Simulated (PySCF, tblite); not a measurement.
# C4H13ClGeSi2: geometry, infrared bands and NMR shifts

What infrared bands and NMR shifts should C4H13ClGeSi2 (`C[Si@@]([GeH3])([SiH2]Cl)C1CC1`) show?

Programs: tblite 0.8.0 and PySCF 2.14.0, with density-fitted response routines of our own. Each step states its level of theory. These are calculated values for one molecule in the gas phase, unless marked as measured. Atoms count from 0, in the outputs and in this text.

**1. The starting structure**

21 atoms, charge 0, multiplicity 1; geometry from: force field or distance geometry start.

Bonds of the start (Å): C0–Si1 1.86, Si1–Ge2 2.31, Si1–Si3 2.23, Si3–Cl4 2.10, Si1–C5 1.89, C5–C6 1.53, C6–C7 1.52, C7–C5 1.53, C0–H8 1.11, C0–H9 1.11, C0–H10 1.12, Ge2–H11 1.56, Ge2–H12 1.53, Ge2–H13 1.55, Si3–H14 1.48, Si3–H15 1.46, C5–H16 1.11, C6–H17 1.10, C6–H18 1.12, C7–H19 1.11, C7–H20 1.10.

**2. Relaxing the molecule with GFN2-xTB**

What the job is given:

```
{"job": {"kind": "relax", "xc": "GFN2-xTB", "basis": "xTB"}, "charge": 0, "multiplicity": 1}
C     -1.120400    -1.579400    -1.303300
Si    -0.559200    -0.179000    -0.212900
Ge    -0.040900     1.647800    -1.525300
Si    -2.213700     0.389700     1.166400
Cl    -1.572800     1.942900     2.419000
C      0.890900    -0.790800     0.833400
C      1.826900     0.293800     1.356300
C      2.280600    -0.608900     0.226800
H     -0.303200    -1.867600    -1.989800
H     -1.415300    -2.449500    -0.672900
H     -2.010400    -1.245000    -1.893700
H     -1.321100     2.056500    -2.320000
H      1.075300     1.287400    -2.513500
H      0.397500     2.835300    -0.636000
H     -2.583900    -0.771300     1.998900
H     -3.375300     0.822300     0.397400
H      0.792600    -1.668700     1.505900
H      1.603500     1.327200     1.049200
H      2.302300     0.057900     2.340800
H      2.325500    -0.107800    -0.758500
H      3.012300    -1.375800     0.531600
```

Started as:

```
> OMP_NUM_THREADS=1 python probes_run.py task.json out
```

This one command runs all jobs of the session in turn.

**Question.** This job is followed by: GFN2-xTB harmonic vibrations, gas phase; GIAO PBE0/pcSseg-1 NMR shielding, non-relativistic, gas phase. What will the session give for the following? strongest single infrared mode (GFN2-xTB); zero-point energy (GFN2-xTB); 13C shifts against TMS (PBE0/pcSseg-1); 1H shifts against TMS (PBE0/pcSseg-1, means over atoms taken as alike); 29Si shifts against TMS (PBE0/pcSseg-1); 73Ge shifts against GeMe4 (PBE0/pcSseg-1); 35Cl shifts against HCl (PBE0/pcSseg-1); surface potential, least and greatest.

As calculated:

| quantity | value |
| --- | --- |
| strongest single infrared mode (GFN2-xTB) | 786 cm⁻¹, 543 km/mol |
| zero-point energy (GFN2-xTB) | 92.9 kcal/mol |
| 13C shifts against TMS (PBE0/pcSseg-1) | 6.0, 2.5, -2.7, -3.5 ppm |
| 1H shifts against TMS (PBE0/pcSseg-1, means over atoms taken as alike) | 5.42, 5.27, 2.99, 0.76, 0.76, 0.58, 0.37, 0.11, -0.15 ppm |
| 29Si shifts against TMS (PBE0/pcSseg-1) | -19.5, -29.9 ppm |
| 73Ge shifts against GeMe4 (PBE0/pcSseg-1) | -385 ppm |
| 35Cl shifts against HCl (PBE0/pcSseg-1) | -111 ppm |
| surface potential, least and greatest | -0.60 V and 1.24 V |

What this shows: The optimisation took 109 steps and gained 0.649 eV; among the close pairs (by a distance rule), Si1–Si3 changed most, from 2.228 to 2.337 Å. The lowest mode is slightly imaginary (12i cm⁻¹), a soft motion within the noise of the Hessian, so the minimum is not strictly shown. The strongest single mode, at 786 cm⁻¹, has its largest shares on H9, H13 and H8 (the list is cut at 3 atoms). GFN2-xTB is a fitted tight-binding method: band positions and strengths are rough. Its intensities can rank the bands wrongly. At PBE0/pcSseg-1: The widest tensor belongs to Si3: span 121 ppm, with a paramagnetic part of -499 ppm. At PBE0/pcSseg-1, counted by nearest atom on the grid, the HOMO lies on Si1, Si3 about 19 % each; Cl4 16 %, the LUMO on Si1, Si3 about 18 % each; H14 12 %. Spin-orbit coupling is left out, which matters for shieldings and couplings at and beside the heavy atoms.

Wall times with 21 atoms in the input: PBE0/pcSseg-1 NMR shielding in PySCF, 2.4 min, on one thread of Arm Neoverse N1. Time covers all that its run computed. The hosts were shared with other jobs, which can slow a run.
